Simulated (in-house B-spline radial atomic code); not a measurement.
# Pu³⁴⁺: excited configurations in jj coupling

How much energy does it take to promote electrons of Pu³⁴⁺ to other shells? Each configuration is solved by itself and compared with the reference.

Program: in-house B-spline radial atomic code version 1. Level of theory: Dirac-Hartree-Fock, average of configuration, Fermi nucleus, basis-set limit. These are calculated values, not measurements, unless marked.

## (1) Starting point

* element: plutonium (Z = 94)
* charge: +34
* electrons: 60
* configuration: 1s2 2s2 2p6 3s2 3p6 3d10 4s2 4p6 4d10 4f14
* Hamiltonian: Dirac-Coulomb
* nucleus: Fermi, rms radius 5.895 fm

Settings, as recorded:

```ini
Z = 94
electrons = 60.0
configuration = 1s2 2s2 2p6 3s2 3p6 3d10 4s2 4p6 4d10 4f14
hamiltonian = dirac
method = hf
spin_polarised = False
nucleus = fermi
rms_radius = 5.8948
mass_number = 244
atomic_mass = 244.064204401
speed_of_light = 137.035999084
```

The reference is known from an earlier run: -29102.717419 hartree in all. Up to eight levels, counted from the top:

| orbital | occupation | energy (eV) | <r> (bohr) |
| --- | --- | --- | --- |
| 3d5/2 | 6 | -4867.65 | 0.1365 |
| 4s1/2 | 2 | -2589.46 | 0.3065 |
| 4p1/2 | 2 | -2416.05 | 0.3040 |
| 4p3/2 | 4 | -2142.02 | 0.3372 |
| 4d3/2 | 4 | -1865.77 | 0.3310 |
| 4d5/2 | 6 | -1814.51 | 0.3409 |
| 4f5/2 | 6 | -1452.89 | 0.3224 |
| 4f7/2 | 8 | -1439.13 | 0.3271 |

## (2) Configuration 1s2 2s2 2p6 3s2 3p6 3d10 4s2 4p6 4d-3 4d+6 4f14 6g+1

In configurations, a minus sign after the shell means j = l − 1/2 and a plus sign j = l + 1/2; the count of electrons follows.

Settings, as recorded:

```ini
Z = 94
electrons = 60.0
configuration = 1s2 2s2 2p6 3s2 3p6 3d10 4s2 4p6 4d-3 4d+6 4f14 6g+1
hamiltonian = dirac
method = hf
spin_polarised = False
nucleus = fermi
rms_radius = 5.8948
mass_number = 244
atomic_mass = 244.064204401
speed_of_light = 137.035999084
```

## (3) Configuration 1s2 2s2 2p6 3s2 3p6 3d10 4s2 4p6 4d-3 4d+6 4f14 8d+1

The settings differ from step 2 so:

```diff
@@ -2,3 +2,3 @@
 electrons = 60.0
-configuration = 1s2 2s2 2p6 3s2 3p6 3d10 4s2 4p6 4d-3 4d+6 4f14 6g+1
+configuration = 1s2 2s2 2p6 3s2 3p6 3d10 4s2 4p6 4d-3 4d+6 4f14 8d+1
 hamiltonian = dirac
```

## (4) Run with 1s2 2s2 2p6 3s2 3p6 3d10 4s2 4p6 4d10 4f-5 4f+8 7d-1

The settings differ from step 3 so:

```diff
@@ -2,3 +2,3 @@
 electrons = 60.0
-configuration = 1s2 2s2 2p6 3s2 3p6 3d10 4s2 4p6 4d-3 4d+6 4f14 8d+1
+configuration = 1s2 2s2 2p6 3s2 3p6 3d10 4s2 4p6 4d10 4f-5 4f+8 7d-1
 hamiltonian = dirac
```

## (5) Run with 1s2 2s2 2p6 3s2 3p6 3d10 4s2 4p6 4d10 4f-5 4f+8 5p-1

The settings differ from step 4 so:

```diff
@@ -2,3 +2,3 @@
 electrons = 60.0
-configuration = 1s2 2s2 2p6 3s2 3p6 3d10 4s2 4p6 4d10 4f-5 4f+8 7d-1
+configuration = 1s2 2s2 2p6 3s2 3p6 3d10 4s2 4p6 4d10 4f-5 4f+8 5p-1
 hamiltonian = dirac
```

## (6) Run with 1s2 2s2 2p6 3s2 3p6 3d10 4s2 4p6 4d10 4f-5 4f+8 7s1

The settings differ from step 5 so:

```diff
@@ -2,3 +2,3 @@
 electrons = 60.0
-configuration = 1s2 2s2 2p6 3s2 3p6 3d10 4s2 4p6 4d10 4f-5 4f+8 5p-1
+configuration = 1s2 2s2 2p6 3s2 3p6 3d10 4s2 4p6 4d10 4f-5 4f+8 7s1
 hamiltonian = dirac
```

Before running: How far above the reference does each configuration lie (order and size, in eV)?

**Answer**, as computed:

| net move | configuration | energy above the reference (eV) | with Breit, QED, recoil (eV) | largest <r> (bohr) |
| --- | --- | --- | --- | --- |
| 4f5/2 → 5p1/2 | 1s2 2s2 2p6 3s2 3p6 3d10 4s2 4p6 4d10 4f-5 4f+8 5p-1 | 266.93 | 268.45 | 0.591 |
| 4f5/2 → 7s | 1s2 2s2 2p6 3s2 3p6 3d10 4s2 4p6 4d10 4f-5 4f+8 7s1 | 931.95 | 932.01 | 1.39 |
| 4f5/2 → 7d3/2 | 1s2 2s2 2p6 3s2 3p6 3d10 4s2 4p6 4d10 4f-5 4f+8 7d-1 | 1010.48 | 1010.16 | 1.56 |
| 4d3/2 → 6g9/2 | 1s2 2s2 2p6 3s2 3p6 3d10 4s2 4p6 4d-3 4d+6 4f14 6g+1 | 1378.14 | 1376.05 | 1.17 |
| 4d3/2 → 8d5/2 | 1s2 2s2 2p6 3s2 3p6 3d10 4s2 4p6 4d-3 4d+6 4f14 8d+1 | 1541.16 | 1539.16 | 2.15 |

What this shows: The energies run from 266.93 eV (4f5/2 → 5p1/2) to 1541.16 eV (4d3/2 → 8d5/2). 1 of them lies more than 2 % above the ionisation threshold that Koopmans' theorem gives (1439.13 eV), where such states can decay by emitting an electron. These are averages over configurations, without correlation, not spectroscopic levels.

Time and hardware: 6 timed runs behind this took 0.79 to 0.97 s of wall time each (median 0.91 s), on one thread (processor not recorded).
